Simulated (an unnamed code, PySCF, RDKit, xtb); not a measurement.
# Solving SnHClO, step by step

Task: start from the formula SnHClO, draw up candidate structures, narrow them down in stages, and characterise the one that lies lowest at 298.15 K.

Plan: many cheap relaxations first (GFN2-xTB), then density-functional screening, relaxation at PBE0-D4/def2-TZVP, vibrations and a final energy. The numbers are computed, not measured.

6 further runs of the same task are left out: 6 set aside as unsound or not needed.

**1. Candidates**

A program enumerates the bonding patterns with one Lewis structure each (two rings at most, one unusual centre or charged pair), with their diastereomers. O–O, O–halogen and N–halogen bonds and N–N–N chains are not drawn. That gives 3 candidates.

```
label         SMILES     spin
 c409  [O]=[SnH][Cl]  singlet
 c555   [OH][Sn][Cl]  singlet
 c868   [OH][Sn][Cl]  triplet
```

Candidates are built by distance geometry, with a force field where one applies, in up to four conformers (letters a to d). 6 starts with atoms placed at random are added, to find patterns that the rules miss.

**2. Search with GFN2-xTB**

All 10 starts are relaxed the same way. One of them, c445 (atoms placed at random), in full:

The input, start.xyz:

```xyz
4
c445
Cl    -0.818120     1.127230    -0.419060
O      0.553370    -0.809310     0.366020
Sn    -1.214860    -0.615290     0.703360
H      0.705970    -1.714480     0.326030
```

Command:

```sh
$ xtb start.xyz --gfn 2 --opt
```

The program printed, shortened:

```text
* xtb version 6.7.1
[...]
          :  # basis functions                  25          :
[...]
          :  # electrons                        18          :
[...]
          :  Hamiltonian                  GFN2-xTB          :
[...]
          :  net charge                          0          :
          :  unpaired electrons                  0          :
[...]
   *** convergence criteria satisfied after 18 iterations ***
[...]
   *** GEOMETRY OPTIMIZATION CONVERGED AFTER 16 ITERATIONS ***
[...]
   *** convergence criteria satisfied after 3 iterations ***
[...]
         ::                     SUMMARY                     ::
         :::::::::::::::::::::::::::::::::::::::::::::::::::::
         :: total energy             -11.337776131532 Eh    ::
         :: gradient norm              0.000336661181 Eh/a0 ::
         :: HOMO-LUMO gap              4.318475911182 eV    ::
         ::.................................................::
         :: SCC energy               -11.357513059938 Eh    ::
         :: -> isotropic ES            0.017859034190 Eh    ::
         :: -> anisotropic ES          0.005221677009 Eh    ::
         :: -> anisotropic XC         -0.003027702185 Eh    ::
         :: -> dispersion             -0.002220932027 Eh    ::
         :: repulsion energy           0.019736928406 Eh    ::
         :: add. restraining           0.000000000000 Eh    ::
         :: total charge              -0.000000000000 e     ::
         :::::::::::::::::::::::::::::::::::::::::::::::::::::
[...]
         9        2.0000           -0.4047548             -11.0139 (HOMO)
        10                         -0.2460537              -6.6955 (LUMO)
[...]
     #   Z          covCN         q      C6AA      α(0)
     1  17          0.804    -0.244   106.785    15.808
     2   8          1.568    -0.564    24.374     6.662
     3  50          1.567     0.513   440.019    45.175
     4   1          0.806     0.296     0.734     1.346
[...]
     #   Z sym  total        # sym  WBO       # sym  WBO       # sym  WBO
 ---------------------------------------------------------------------------
     1  17      1.310 --     3      1.285
     2   8      2.117 --     3      1.215     4      0.881
     3  50      2.527 --     1      1.285     2      1.215
     4   1      0.913 --     2      0.881
 ---------------------------------------------------------------------------
[...]
molecular dipole:
                 x           y           z       tot (Debye)
 q only:       -0.758      -1.017       0.839
   full:       -1.110      -1.713       1.347       6.216
molecular quadrupole (traceless):
[...]
          | TOTAL ENERGY              -11.337776131532 Eh   |
          | GRADIENT NORM               0.000336661181 Eh/α |
          | HOMO-LUMO GAP               4.318475911182 eV   |
           -------------------------------------------------
[...]
```

**3. Distinct minima at GFN2-xTB**

10 of the 10 relaxations converged; 2 ended on a minimum already found. 8 distinct structures remain:

```
label             start      SMILES after     spin  energy (kcal/mol)           note
 c661            random      [OH][Sn][Cl]  singlet                0.0               
c555a  drawn and random      [OH][Sn][Cl]  singlet                2.0               
 c549            random   [ClH].[O][Sn] ‡  singlet               55.9  loosely bound
 c074            random   [ClH].[O][Sn] ‡  singlet               56.9  loosely bound
c409a             drawn     [O]=[SnH][Cl]  singlet               73.9               
 c170            random  [O]1[Cl][SnH]1 ‡  singlet               83.3               
c868b             drawn      [OH][Sn][Cl]  triplet              108.2               
c868a             drawn      [OH][Sn][Cl]  triplet              108.6
```

‡ marks the bonded skeleton alone, with all bonds drawn single: no Lewis structure was assigned that passes a check against the bond lengths.

GFN2-xTB has no spin polarisation, so it can't rank spin states and is rough for open shells.

**4. Screening with a density functional**

A choice of the minima (the low ones first, few conformers of a pattern, up to a cap) and the lowest that fell apart get a single point at r2SCAN-D4/def2-SVP on the tight-binding geometry, and one at HF/STO-3G for comparison. The lowest singlets are also tried as triplets at the same geometry (label ending in t). The first, c661:

The input, input.yaml:

```yaml
crystal:
  periodic: [false, false, false]
  atoms:
    - {symbol: Cl, position_ang: [-0.991912, 0.126104, -1.617534]}
    - {symbol: O, position_ang: [-0.057817, -0.354720, 1.580838]}
    - {symbol: Sn, position_ang: [-1.757969, 0.195784, 0.634705]}
    - {symbol: H, position_ang: [0.816478, -0.586237, 1.275811]}
basis:
  gaussian:
    orbitals: def2-SVP
hamiltonian:
  xc: r2scan
  dispersion: d4
scf:
  lower_state_search: off
```

Command:

```sh
$ dft run input.yaml --threads 2 --pin off --max-ram 4350MiB --events-out events.jsonl --progress --plain --runs-dir runs
```

The program printed, shortened:

```text
Warning: RAYON_NUM_THREADS=2 ignored (pool sized by the plan → 2); use --threads N
Functional definition: r2SCAN
  name "r2SCAN"
[...]
687 factors; their error is unknown
[...]
mean field -20414.23002068 eV, -750.2091159977 hartree, gradient 3.3e-6 eV, S^2 0.000000; 0 other end points of the search recorded, 0 dependent functions left out
reference -20414.23002920 eV, -750.2091163109 hartree; 24, 24 occupied and 39, 39 virtual orbitals, 687 factors
Total energy: -20414.24879755 eV, -750.2098060353 hartree
Checks for a lower state left out: stability, starts, cluster_reference, orbital_swaps, neighbouring_geometries, increment
```

Wall time 1.1 s (2 threads of Arm Neoverse V1, shared host).

Relative energies in kcal/mol, each column from its lowest structure that stays in one piece:

```
label           SMILES     spin  GFN2-xTB  HF/STO-3G  r2SCAN-D4/def2-SVP
 c661     [OH][Sn][Cl]  singlet       0.0        0.0                 0.0
c555a     [OH][Sn][Cl]  singlet       2.0        7.1                 4.1
 c549  [ClH].[O][Sn] ‡  singlet      55.9      106.6                55.6
 c074  [ClH].[O][Sn] ‡  singlet      56.9      108.3                62.4
c661t     [OH][Sn][Cl]  triplet         –          –                75.4
c549t  [ClH].[O][Sn] ‡  triplet         –          –               123.8
```

‡ marks the bonded skeleton alone, with all bonds drawn single: no Lewis structure was assigned that passes a check against the bond lengths.

**5. Refinement at PBE0-D4/def2-TZVP**

3 candidates are relaxed at PBE0-D4/def2-TZVP (chosen among the lowest in one piece). The first, c661:

input.yaml, as its differences from that of step 4:

```diff
@@ -8,8 +8,6 @@
 basis:
-  gaussian:
-    orbitals: def2-SVP
-hamiltonian:
-  xc: r2scan
-  dispersion: d4
-scf:
-  lower_state_search: off
+  gaussian: {orbitals: def2-TZVP}
+magnetization: {spin_polarized: false}
+hamiltonian: {xc: {name: PBE0}, dispersion: d4}
+scf: {lower_state_search: off}
+relax: {f_tol: 0.003}
```

Command:

```sh
$ dft run input.yaml --threads 2 --pin off --max-ram 4350MiB --events-out events.jsonl --progress --plain --runs-dir runs
```

The program printed, shortened:

```text
Warning: RAYON_NUM_THREADS=2 ignored (pool sized by the plan → 2); use --threads N
[...]
Functional definition: PBE0
  name "PBE0"
[...]
924 factors; their error is unknown
[...]
mean field -20414.93297313 eV, -750.2349490241 hartree, gradient 4.3e-6 eV, S^2 0.000000; 0 other end points of the search recorded, 0 dependent functions left out
[...]
reference -20414.93300129 eV, -750.2349500587 hartree; 24, 24 occupied and 100, 100 virtual orbitals, 924 factors
relax step   1: F+E_penalty+E_count = -20415.01002998 eV  Δ(F+E_penalty+E_count) = +0.000e0 eV  max|allowed force component| = 1.288e0 eV/Å  Δτ_max = 0.0000 Å  (18 SCF iters, accepted)
[...]
relax step   6: F+E_penalty+E_count = -20415.12682892 eV  Δ(F+E_penalty+E_count) = -8.813e-5 eV  max|allowed force component| = 5.363e-3 eV/Å  Δτ_max = 0.0054 Å  (23 SCF iters, accepted)
[...]
relax step   7: F+E_penalty+E_count = -20415.12682999 eV  Δ(F+E_penalty+E_count) = -1.077e-6 eV  max|allowed force component| = 1.744e-3 eV/Å  Δτ_max = 0.0007 Å  (23 SCF iters, accepted)
Total energy: -20415.12685732 eV, -750.2420741367 hartree
Atom 0 at    -0.848616     0.077246    -1.503254 Å, force    -0.000372     0.000190    -0.001284 eV/Å
Atom 1 at    -0.077772    -0.352341     1.624455 Å, force     0.000091    -0.000148     0.001744 eV/Å
Atom 2 at    -1.732908     0.183735     0.710854 Å, force     0.001654    -0.000477     0.000081 eV/Å
Atom 3 at     0.668076    -0.527710     1.041765 Å, force    -0.001373     0.000435    -0.000542 eV/Å
Dipole moment:    -0.293035     0.069186     0.224571 e Å
Checks for a lower state left out: stability, starts, cluster_reference, orbital_swaps, neighbouring_geometries, increment
```

Run time: 11 s. Hardware: 2 threads of Arm Neoverse V1, shared host.

Energy change by step (eV): 0.0000, -0.0905, -0.1074, -0.1155, -0.1167, -0.1168, -0.1168.

After the run. Bond lengths: Cl1–Sn3 2.387 Å, O2–Sn3 1.965 Å, O2–H4 0.963 Å. Angles: Cl1–Sn3–O2 96.1°, Sn3–O2–H4 114.9°.

**6. After refinement**

```
label     spin  r2SCAN-D4/def2-SVP (kcal/mol)  PBE0-D4/def2-TZVP, relaxed (kcal/mol)  time                  note
 c549  singlet                           55.6                                    0.0  28 s  same minimum as c661
 c661  singlet                            0.0                                    0.0  11 s                      
c555a  singlet                            4.1                                    2.9  11 s
```

c549: Bond lengths: Cl1–Sn3 2.387 Å, O2–Sn3 1.965 Å, O2–H4 0.963 Å. Angles: Cl1–Sn3–O2 96.2°, Sn3–O2–H4 114.9°.

c661: Bond lengths: Cl1–Sn3 2.387 Å, O2–Sn3 1.965 Å, O2–H4 0.963 Å. Angles: Cl1–Sn3–O2 96.1°, Sn3–O2–H4 114.9°.

c555a: Bond lengths: Cl1–Sn3 2.361 Å, O2–Sn3 1.974 Å, O2–H4 0.961 Å. Angles: Cl1–Sn3–O2 94.3°, Sn3–O2–H4 114.9°.

**7. Harmonic analysis of the finalists**

The lowest few in one piece go on as finalists. Harmonic vibrations at PBE0-D4/def2-TZVP test each finalist and give the zero-point energy and the thermal terms. The first, c661:

The input, input.yaml:

```yaml
crystal:
  periodic: [false, false, false]
  atoms:
    - {symbol: Cl, position_ang: [-0.848616, 0.077246, -1.503254]}
    - {symbol: O, position_ang: [-0.077772, -0.352341, 1.624455]}
    - {symbol: Sn, position_ang: [-1.732908, 0.183735, 0.710854]}
    - {symbol: H, position_ang: [0.668076, -0.527710, 1.041765]}
basis:
  gaussian: {orbitals: def2-TZVP}
phonons: {}
hamiltonian: {xc: {name: PBE0}, dispersion: d4}
scf: {lower_state_search: "off"}
total_charge: 0
```

Command:

```sh
$ dft run input.yaml --threads 2 --pin off --max-ram 4350MiB --events-out events.jsonl --progress --plain --runs-dir runs
```

The program printed, shortened:

```text
Warning: RAYON_NUM_THREADS=2 ignored (pool sized by the plan → 2); use --threads N
[... 2 set-up lines as earlier in the session ...]
[...]
924 factors; their error is unknown
[...]
mean field -20415.04816733 eV, -750.2391823327 hartree, gradient 6.2e-6 eV, S^2 0.000000; 0 other end points of the search recorded, 0 dependent functions left out
[...]
reference -20415.04819453 eV, -750.2391833324 hartree; 24, 24 occupied and 100, 100 virtual orbitals, 924 factors
[...]
924 factors; their error is unknown
mean field -20415.04815558 eV, -750.2391819008 hartree, gradient 2.4e-6 eV, S^2 0.000000; 0 other end points of the search recorded, 0 dependent functions left out
[...]
reference -20415.04818278 eV, -750.2391829005 hartree; 24, 24 occupied and 100, 100 virtual orbitals, 924 factors
[...]
924 factors; their error is unknown
[...]
924 factors; their error is unknown
mean field -20415.04810451 eV, -750.2391800241 hartree, gradient 2.4e-6 eV, S^2 0.000000; 0 other end points of the search recorded, 0 dependent functions left out
[...]
reference -20415.04813172 eV, -750.2391810239 hartree; 24, 24 occupied and 100, 100 virtual orbitals, 924 factors
Total energy: -20415.12688138 eV, -750.2420750209 hartree
Atom 0 at    -0.848616     0.077246    -1.503254 Å, force    -0.000558     0.000235    -0.001148 eV/Å
Atom 1 at    -0.077772    -0.352341     1.624455 Å, force     0.000079    -0.000159     0.001951 eV/Å
Atom 2 at    -1.732908     0.183735     0.710854 Å, force     0.001823    -0.000504    -0.000240 eV/Å
Atom 3 at     0.668076    -0.527710     1.041765 Å, force    -0.001345     0.000429    -0.000563 eV/Å
Dipole moment:    -0.293038     0.069186     0.224567 e Å
Vibrations: 158.76 335.18 449.32 615.66 746.60 3859.95 cm⁻¹, zero-point energy 0.382211 eV
Checks for a lower state left out: stability, starts, cluster_reference, orbital_swaps, neighbouring_geometries, increment
```

It took 38 s on 2 threads of Arm Neoverse V1, shared host.

**8. Thermal terms of the finalists**

At 298.15 K and 1 atm, ideal gas, rigid rotor and harmonic oscillator:

```
label        SMILES     spin  point group  lowest mode (cm⁻¹)  zero-point (kcal/mol)  G − E (kcal/mol)
 c661  [OH][Sn][Cl]  singlet           Cs                 159                    8.8              -9.5
c555a  [OH][Sn][Cl]  singlet           Cs                 165                    8.7              -9.6
```

**9. The final energy**

Each finalist gets a single point at CCSD(T)/def2-TZVPP.

c661, CCSD(T)/def2-TZVPP:

The input, input.yaml:

```yaml
basis:
  gaussian:
    orbitals: def2-TZVPP
crystal:
  periodic: [false, false, false]
  atoms:
    - {symbol: Cl, position_ang: [-0.848616, 0.077246, -1.503254]}
    - {symbol: O, position_ang: [-0.077772, -0.352341, 1.624455]}
    - {symbol: Sn, position_ang: [-1.732908, 0.183735, 0.710854]}
    - {symbol: H, position_ang: [0.668076, -0.527710, 1.041765]}
correlation:
  method: ccsd_t
  frozen_orbitals: {O: 1, Sn: 4, Cl: 5, H: 0}
```

Command:

```sh
$ dft run input.yaml --threads 2 --pin off --max-ram 4350MiB --events-out events.jsonl --progress --plain --runs-dir runs
```

The program printed, shortened:

```text
Warning: RAYON_NUM_THREADS=2 ignored (pool sized by the plan → 2); use --threads N
Functional definition: HF
  name "HF"
[...]
1009 factors; integrals over basis functions are off by at most 7.3e-4 eV
[...]
mean field -20365.93096056 eV, -748.4341582769 hartree, gradient 1.8e-6 eV, S^2 0.000000; 0 other end points of the search recorded, 0 dependent functions left out
10 core orbitals not correlated: weight in the atoms' cores, before any rotation towards them, 1.000 or more for the frozen orbitals, at most 0.000 for the correlated occupied ones
reference -20365.93096056 eV, -748.4341582769 hartree; 14, 14 occupied and 113, 113 virtual orbitals, 1009 factors
second order -20.08156305 eV of doubles, -0.00000000 eV of singles
cycle   1  -19.69303680 eV  change    3.9e-1 eV  update   1.1e-1
[...]
cycle  10  -20.25119716 eV  change   -1.6e-6 eV  update   2.4e-5
perturbative correction -0.74963951 eV, -0.0275487439 hartree
Total energy: -20386.93179724 eV, -749.2059247898 hartree
```

It took 24 s on 2 threads of Arm Neoverse V1, shared host; peak memory 0.84 GiB.

**10. c555a at CCSD(T)/def2-TZVPP**

The input, input.yaml:

```yaml
crystal:
  periodic: [false, false, false]
  atoms:
    - {symbol: Cl, position_ang: [0.513612, -0.803811, 3.121448]}
    - {symbol: O, position_ang: [-1.799341, 0.284991, 1.212857]}
    - {symbol: Sn, position_ang: [-1.094944, -1.527373, 1.551301]}
    - {symbol: H, position_ang: [-2.516144, 0.328293, 0.573622]}
basis:
  gaussian:
    orbitals: def2-TZVPP
correlation:
  method: ccsd_t
  frozen_orbitals: {O: 1, Sn: 4, Cl: 5, H: 0}
```

Command:

```sh
$ dft run input.yaml --threads 2 --pin off --max-ram 4350MiB --events-out events.jsonl --progress --plain --runs-dir runs
```

The program printed, shortened:

```text
Warning: RAYON_NUM_THREADS=2 ignored (pool sized by the plan → 2); use --threads N
[... 2 set-up lines as earlier in the session ...]
[...]
1009 factors; integrals over basis functions are off by at most 5.6e-4 eV
[...]
mean field -20365.80265796 eV, -748.4294432433 hartree, gradient 1.6e-6 eV, S^2 0.000000; 0 other end points of the search recorded, 0 dependent functions left out
10 core orbitals not correlated: weight in the atoms' cores, before any rotation towards them, 1.000 or more for the frozen orbitals, at most 0.000 for the correlated occupied ones
reference -20365.80265796 eV, -748.4294432433 hartree; 14, 14 occupied and 113, 113 virtual orbitals, 1009 factors
second order -20.09230764 eV of doubles, -0.00000000 eV of singles
cycle   1  -19.69766136 eV  change    3.9e-1 eV  update   1.2e-1
[...]
cycle  10  -20.26332963 eV  change   -8.2e-6 eV  update   2.6e-5
perturbative correction -0.75378927 eV, -0.0277012447 hartree
Total energy: -20386.81977686 eV, -749.2018081168 hartree
```

Wall time 23 s (2 threads of Arm Neoverse V1, shared host); peak memory 0.84 GiB.

**11. Putting it together**

Energies in kcal/mol from c661; G adds the thermal terms to the CCSD(T)/def2-TZVPP energy. The columns left of the relaxed level are at the tight-binding geometries.

```
label        SMILES     spin  GFN2-xTB  HF/STO-3G  r2SCAN-D4/def2-SVP  PBE0-D4/def2-TZVP  HF/def2-TZVPP  MP2/def2-TZVPP  CCSD(T)/def2-TZVPP    G  share at equilibrium     T1
 c661  [OH][Sn][Cl]  singlet       0.0        0.0                 0.0                0.0            0.0             0.0                 0.0  0.0                98.6 %  0.016
c555a  [OH][Sn][Cl]  singlet       2.0        7.1                 4.1                2.9            3.0             2.7                 2.6  2.5                 1.4 %  0.017
```

Lowest found: c661, `[OH][Sn][Cl]`, a singlet of point group Cs. Bond lengths: Cl1–Sn3 2.387 Å, O2–Sn3 1.965 Å, O2–H4 0.963 Å. Angles: Cl1–Sn3–O2 96.1°, Sn3–O2–H4 114.9°.

```xyz
4

Cl   -0.8486    0.0772   -1.5033
O    -0.0778   -0.3523    1.6245
Sn   -1.7329    0.1837    0.7109
H     0.6681   -0.5277    1.0418
```

**12. Density, orbitals and dipole (PBE0/def2-TZVPD)**

The input, input.yaml:

```yaml
crystal:
  periodic: [false, false, false]
  atoms:
    - {symbol: Cl, position_ang: [-0.848616, 0.077246, -1.503254]}
    - {symbol: O, position_ang: [-0.077772, -0.352341, 1.624455]}
    - {symbol: Sn, position_ang: [-1.732908, 0.183735, 0.710854]}
    - {symbol: H, position_ang: [0.668076, -0.527710, 1.041765]}
basis:
  gaussian:
    orbitals: def2-TZVPD
output: {forces: true, orbitals: {seedname: orbitals}}
hamiltonian:
  xc: pbe0
```

Command:

```sh
$ dft run input.yaml --threads 2 --pin off --max-ram 4350MiB --events-out events.jsonl --progress --plain --runs-dir runs
```

The program printed, shortened:

```text
Warning: RAYON_NUM_THREADS=2 ignored (pool sized by the plan → 2); use --threads N
[... 2 set-up lines as earlier in the session ...]
[...]
1031 factors; their error is unknown
[...]
mean field -20415.11275342 eV, -750.2415558279 hartree, gradient 2.8e-5 eV, S^2 0.000000; 0 other end points of the search recorded, 0 dependent functions left out
[...]
reference -20415.11279624 eV, -750.2415574013 hartree; 24, 24 occupied and 127, 127 virtual orbitals, 1031 factors
Total energy: -20415.11279624 eV, -750.2415574013 hartree
Atom 0 at    -0.848616     0.077246    -1.503254 Å, force    -0.002205     0.001965    -0.020037 eV/Å
Atom 1 at    -0.077772    -0.352341     1.624455 Å, force     0.022537    -0.009246     0.041587 eV/Å
Atom 2 at    -1.732908     0.183735     0.710854 Å, force    -0.037559     0.011669    -0.013244 eV/Å
Atom 3 at     0.668076    -0.527710     1.041765 Å, force     0.017226    -0.004388    -0.008305 eV/Å
Dipole moment:    -0.315473     0.074847     0.236309 e Å
```

Run time: 3.3 s. Hardware: 2 threads of Arm Neoverse V1, shared host.

[end of part 1 of 2]
